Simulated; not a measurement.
# Si: levels at named points, part 2 of 2

How do gap and band edges of Si move from rung to rung, and at what price?

DFT PBEsol, scalar-relativistic, plane waves, PAW. Earlier steps stand in the parts before. Steps at another level of theory say so in their titles or inputs.

### Step 5. Levels with PBEsol

File input.yaml:

```yaml
crystal:
  lattice:
    - [3.8245537853, 0.0, 0.0]
    - [-1.9122768926, 3.3121607362, 0.0]
    - [0.0, 0.0, 6.3252491085]
  atoms:
    - { symbol: Si, position: [0.6666666667, 0.3333333333, 0.0630191034] }
    - { symbol: Si, position: [0.3333333333, 0.6666666667, 0.5630191034] }
    - { symbol: Si, position: [0.6666666667, 0.3333333333, 0.4369808966] }
    - { symbol: Si, position: [0.3333333333, 0.6666666667, 0.9369808966] }
basis:
  ecutwfc: 420
kpoints:
  mp_grid: { grid: [12, 12, 6] }
  band_path:
    path:
      - [0.0, 0.0, 0.0]
      - [0.5, 0.0, 0.0]
      - [0.3333333333, 0.3333333333, 0.0]
      - [0.0, 0.0, 0.5]
      - [0.5, 0.0, 0.5]
      - [0.3333333333, 0.3333333333, 0.5]
      - [0.0, 0.5, 0.0]
    npoints: 1
hamiltonian:
  xc: pbesol
scf:
  occupations: { method: gaussian, width: 0.01 }
  n_extra_bands: 5
output:
  forces: true
  stress: true
  eigenvalues: true
```

Launch:

```sh
> dft run input.yaml --threads 2 --pin off --max-ram 5120MiB --backend cpu --events-out ev --progress --plain --runs-dir out
```

Standard output, cut to the lines that bear on the results:

```text
Warning: RAYON_NUM_THREADS=2 ignored (pool sized by the plan → 2); use --threads N
scf.n_extra_bands = 5 over 8 filled bands (N_el = 16.0): the run solves 13 bands
[...]
Pseudopotentials: kind: paw
Pseudopotential: Si, paw, valence charge 4, recommended cutoff 420 eV (normal), Si.paw
Functional definition: PBEsol
[...]
Crystal: 4 atoms, lattice volume = 80.125 Å³
Basis set: ecut = 420 eV, 1581 PW (Γ), exchange–correlation on 54×54×90 points (8 copies of the dense FFT grid, shifted against one another)
Bands: 13, of which v1, the nominal top of the filled ones, is band 8 counted from 1 (7 counted from 0)
Symmetry: 24 space group operations
Space group: P63/mmc (ITA 194), of the structure as read, at distance tolerance 4.3e-5 Å
k-points: 76 of 864
[...]
SCF iter   1: F=—  HF=-2485.932867 eV  |F-HF|=—  |Δ(HF+E_count)|=         —  Δρ=2.66e-3  dr2=6.76e-3  ethr=1.77e-3  ⟨swp⟩=6.9  Hψ=7192  notcnv=0
[...]
SCF iter   6: F=-2485.932107 eV  HF=-2485.932107 eV  |F-HF|=5.82e-11  |Δ(HF+E_count)|=   2.63e-9  Δρ=4.27e-7  dr2=1.26e-10  ethr=3.08e-11  ⟨swp⟩=5.0  Hψ=4350  notcnv=0
[...]
NSCF: frozen V_eff on 7 k-points
SCF converged after 6 iterations
Free energy (F): -2485.932107 eV
[...]
E sigma→0 (E₀):  -2485.932107 eV
Fermi energy:    6.583591 eV
[...]
--- Forces (eV/Å), atoms counted from 1 ---
  atom   1  Si     0.00000000     0.00000000    -0.00012476
  atom   2  Si    -0.00000000    -0.00000000    -0.00012476
  atom   3  Si     0.00000000     0.00000000     0.00012476
  atom   4  Si     0.00000000    -0.00000000     0.00012476
[...]
--- Stress (GPa, compression-positive) ---
        0.008614       0.000000      -0.000000
       -0.000000       0.008614       0.000000
       -0.000000       0.000000      -0.008214
  P = ⅓ Tr σ = 0.0030 GPa (0.030 kbar)
--- Band table (eV; the first three rows and the last of 76) ---
  k-point 0: bands = ["-5.8229", "-3.5157", "-0.8502", "4.9037", "4.9037", "6.0756", "6.4359", "6.4359", "7.4059", "8.3860", "8.3860", "8.7234", "9.9482"]
[...]
```

It took 2 s on 2 threads of Intel Xeon Platinum 8488C (Sapphire Rapids), shared host; peak memory 0.4 GiB.

Levels at named points, in eV from the top of the last band filled by count:

| point | band 6 | band 7 | band 8 | band 9 | band 10 | band 11 |
| --- | --- | --- | --- | --- | --- | --- |
| Γ | -0.36 | 0.00 | 0.00 | 0.97 | 1.95 | 1.95 |
| M | -3.09 | -3.06 | -1.45 | 0.30 | 2.27 | 2.89 |
| K | -3.64 | -3.64 | -3.39 | 0.68 | 5.29 | 5.34 |
| A | -0.94 | -0.94 | -0.94 | 1.75 | 1.75 | 2.93 |
| L | -2.48 | -2.45 | -2.45 | 0.82 | 0.82 | 1.56 |
| H | -4.56 | -2.02 | -2.02 | 1.48 | 1.48 | 3.49 |
| bottom* | -3.09 | -3.06 | -1.45 | 0.30 | 2.27 | 2.89 |

* Points where the relaxation's level has its edges, typed into the path; another level's edges can lie beside them.

### Step 6. Levels with r2SCAN

input.yaml: that of step 5 with these lines changed.

```diff
@@ -11,3 +11,3 @@
 basis:
-  ecutwfc: 420
+  ecutwfc: 500
 kpoints:
@@ -25,3 +25,3 @@
 hamiltonian:
-  xc: pbesol
+  xc: r2scan
 scf:
```

Launch:

```sh
> dft run input.yaml --threads 2 --pin off --max-ram 5120MiB --backend cpu --events-out ev --progress --plain --runs-dir out
```

Standard output:

```text
Warning: RAYON_NUM_THREADS=2 ignored (pool sized by the plan → 2); use --threads N
scf.n_extra_bands = 5 over 8 filled bands (N_el = 16.0): the run solves 13 bands
Engine: dft, x86_64-unknown-linux-gnu
[... 1 set-up line as earlier in the session ...]
Pseudopotential: Si, paw, valence charge 4, recommended cutoff 500 eV (meta_gga), Si.paw
Functional definition: r2SCAN
  parameter k0 = 0.174
  parameter k1 = 0.065
  parameter a1 = 4.9479
  exchange = r2scan_x(k0 = k0, k1 = k1, a1 = a1)
  correlation = r2scan_c
Crystal: 4 atoms, lattice volume = 80.125 Å³
Basis set: ecut = 500 eV, 2009 PW (Γ), exchange–correlation on 120×120×192 points (64 copies of the dense FFT grid, shifted against one another)
Bands: 13, of which v1, the nominal top of the filled ones, is band 8 counted from 1 (7 counted from 0)
[... 2 set-up lines as earlier in the session ...]
k-points: 76 of 864
Non-local potential: Si, projectors of the file, l = 0: 2, l = 1: 2, l = 2: 2
PAW form: soft (Blöchl's): semilocal exchange-correlation on the pseudo side does not see the compensation charge
PAW frozen core: Si, regenerated for the run's functional (the file was generated under x = pbe(κ = 0.804, μ = 0.2195149727645171), c = pbe(β = 0.06672455060314922))
PAW one-centre angular grid: Si, 302 points (default); XC on 160 Gauss nodes
Initial density: superposition of atomic densities (neutral atoms: chi_scale 0, normalization atom), corrected by the library's trained network
Initial wavefunctions: pseudopotential atomic-orbital guess
Functional: x = r2scan, c = r2scan; τ floored in thin density (d = 2e-4 eV/Å³)
SCF iter   1: F=—  HF=-2556.181535 eV  |F-HF|=—  |Δ(HF+E_count)|=         —  Δρ=3.58e-3  dr2=7.70e-3  dr2_τ=2.50e-2  ethr=1.77e-3  ⟨swp⟩=7.1  Hψ=7445  notcnv=0
preconditioner: auto → none  [insulator: Δε(μ)=0.559 eV  Ē_g=8.781 eV  σ=0.010 eV  W_gap=1.00  n_scr=10 (ndim 8)  ℏωp=16.6 eV  f_vac=0.000  D(μ)=0.00/eV (n_scr^D=0)  ε∞_Penn≈4.6]
SCF iter   2: F=—  HF=-2556.213776 eV  |F-HF|=—  |Δ(HF+E_count)|=   3.22e-2  Δρ=2.05e-3  dr2=2.28e-3  dr2_τ=1.11e-5  ethr=4.82e-5  ⟨swp⟩=2.1  Hψ=2518  notcnv=0  defer=76
SCF iter   3: F=—  HF=-2556.213686 eV  |F-HF|=—  |Δ(HF+E_count)|=   9.04e-5  Δρ=2.22e-4  dr2=2.91e-5  dr2_τ=1.22e-6  ethr=1.42e-5  ⟨swp⟩=3.0  Hψ=1576  notcnv=0  defer=76
SCF iter   4: F=—  HF=-2556.213700 eV  |F-HF|=—  |Δ(HF+E_count)|=   1.38e-5  Δρ=4.14e-5  dr2=5.23e-7  dr2_τ=1.26e-8  ethr=1.82e-7  ⟨swp⟩=2.4  Hψ=1494  notcnv=0  defer=76
iter 5 did not close the SCF: its close was put off for the readings that it lacked (scf_convergence_deferred on its scf_iter line)
SCF iter   5: F=-2556.213701 eV  HF=-2556.213701 eV  |F-HF|=9.06e-8  |Δ(HF+E_count)|=   1.05e-6  Δρ=1.19e-5  dr2=4.22e-8  dr2_τ=1.01e-9  ethr=3.27e-9  ⟨swp⟩=2.2  Hψ=1493  notcnv=0  defer=76
SCF iter   6: F=-2556.213701 eV  HF=-2556.213701 eV  |F-HF|=1.01e-9  |Δ(HF+E_count)|=   9.95e-8  Δρ=1.58e-6  dr2=1.08e-9  dr2_τ=1.61e-11  ethr=2.64e-10  ⟨swp⟩=6.4  Hψ=4899  notcnv=0
SCF 1 converged in 6 iterations: F = -2556.213701 eV  dr2 = 1.08e-9
NSCF: frozen V_eff on 7 k-points
SCF converged after 6 iterations
Free energy (F): -2556.213701 eV
Harris-Foulkes:  -2556.213701 eV  (|F-HF|=1.01e-9)
Internal energy: -2556.213701 eV  (E = F + TS)
E sigma→0 (E₀):  -2556.213701 eV
Fermi energy:    6.717548 eV
--- Per-component energies (eV) ---
  E_band       = 13.691435
  E_kinetic    = 162.097503
  E_local      = -107.873298  (includes V_loc(G=0)·N_el)
  E_nonlocal   = 100.140332
  E_hartree    = 30.399913
  E_xc         = -206.222049
  E_vxc        = -199.250852  (∫ρ·V_xc dr)
  E_paw        = -2078.077366  (= ΣΔE_a)
  E_vpaw       = -10.017532  (= ΣTr[D̂ρ^β])
  E_aug_tail   = 0.000017  (compensation charges beyond the density's cutoff)
  E_vtau       = 7.795410  (kinetic-family band-sum trace: ∫τ·v_τ [+ j·A + Jᵃ·Aᵃ] dr)
  E_ewald      = -456.373021
  E_core_change = -0.305732  (= ΣΔE_core)
  E_smearing   = -0.000000  (= −TS)
  E_closure    = 0.000000  (closes the sum)
  Σ components = -2556.213701   (vs F -2556.213701, Δ=0.00e0)
--- Forces (eV/Å), atoms counted from 1 ---
  atom   1  Si     0.00000000     0.00000000     0.00527081
  atom   2  Si     0.00000000    -0.00000000     0.00527081
  atom   3  Si    -0.00000000     0.00000000    -0.00527081
  atom   4  Si    -0.00000000    -0.00000000    -0.00527081
  max |Σ_I F_I| component: 3.24e-17 eV/Å
--- Stress (GPa, compression-positive) ---
        0.603072      -0.000000      -0.000000
       -0.000000       0.603072       0.000000
       -0.000000       0.000000       0.730267
  P = ⅓ Tr σ = 0.6455 GPa (6.455 kbar)
--- Band table (eV; the first three rows and the last of 76) ---
  k-point 0: bands = ["-6.3971", "-3.9864", "-1.1392", "4.8032", "4.8032", "6.0456", "6.4214", "6.4214", "7.7967", "8.5744", "8.5744", "8.9721", "10.5712"]
  k-point 1: bands = ["-6.3023", "-4.3271", "-0.6204", "4.8774", "4.8774", "5.1747", "6.2431", "6.2431", "7.8884", "8.7345", "8.7345", "9.2859", "10.6458"]
  k-point 2: bands = ["-6.0210", "-4.9667", "0.5479", "3.6077", "5.0942", "5.0942", "5.8501", "5.8501", "8.1564", "9.0540", "9.1160", "9.1160", "10.1562"]
  k-point 75: bands = ["-2.7543", "-2.7543", "-1.3400", "-1.3400", "1.7081", "1.7081", "4.2908", "4.2908", "8.2475", "8.2475", "10.2970", "10.2970", "12.9357"]
```

It took 4.1 s on 2 threads of Intel Xeon Platinum 8488C (Sapphire Rapids), shared host; peak memory 0.6 GiB.

Levels at named points, in eV from the top of the last band filled by count:

| point | band 6 | band 7 | band 8 | band 9 | band 10 | band 11 |
| --- | --- | --- | --- | --- | --- | --- |
| Γ | -0.38 | 0.00 | 0.00 | 1.38 | 2.15 | 2.15 |
| M | -3.25 | -3.13 | -1.54 | 0.59 | 2.64 | 3.22 |
| K | -3.76 | -3.76 | -3.52 | 0.96 | 5.74 | 5.82 |
| A | -0.99 | -0.99 | -0.99 | 2.15 | 2.15 | 3.19 |
| L | -2.60 | -2.57 | -2.57 | 1.14 | 1.14 | 1.88 |
| H | -4.71 | -2.13 | -2.13 | 1.83 | 1.83 | 3.88 |
| bottom* | -3.25 | -3.13 | -1.54 | 0.59 | 2.64 | 3.22 |

* Points where the relaxation's level has its edges, typed into the path; another level's edges can lie beside them.

### Step 7. The ladder

| level | k mesh | gap (eV) | least direct gap (eV) | top at | bottom at | CPU time (s) |
| --- | --- | --- | --- | --- | --- | --- |
| PBEsol | 12×12×6 | 0.30 | 0.97 | Γ | M | 3.7 |
| r2SCAN | 12×12×6 | 0.59 | 1.38 | Γ | M | 8 |

Gaps are by band count over the mesh and the named points; a gap of 0 means that the bands overlap or touch.

### Step 8. Results

The summary covers parts 1 to 2. Changes of volume or cell count from the first structure of part 1.

| quantity | value |
| --- | --- |
| relaxed cell | a = 3.825 Å, b = 3.825 Å, c = 6.325 Å, α = 90.00°, β = 90.00°, γ = 120.00° |
| space group (0.01 Å) | P6_3/mmc (No. 194) |
| volume | 20.03 Å³/atom |
| gap, PBEsol | 0.30 eV, indirect |
| gap, r2SCAN | 0.59 eV, indirect |

In words: The relaxed volume is 2.3 % larger than at the start. The gap runs from 0.30 eV (PBEsol) to 0.59 eV (r2SCAN).

The gaps are Kohn-Sham values of a semilocal functional, not quasiparticle or optical gaps. Such gaps usually fall short of the measured ones.
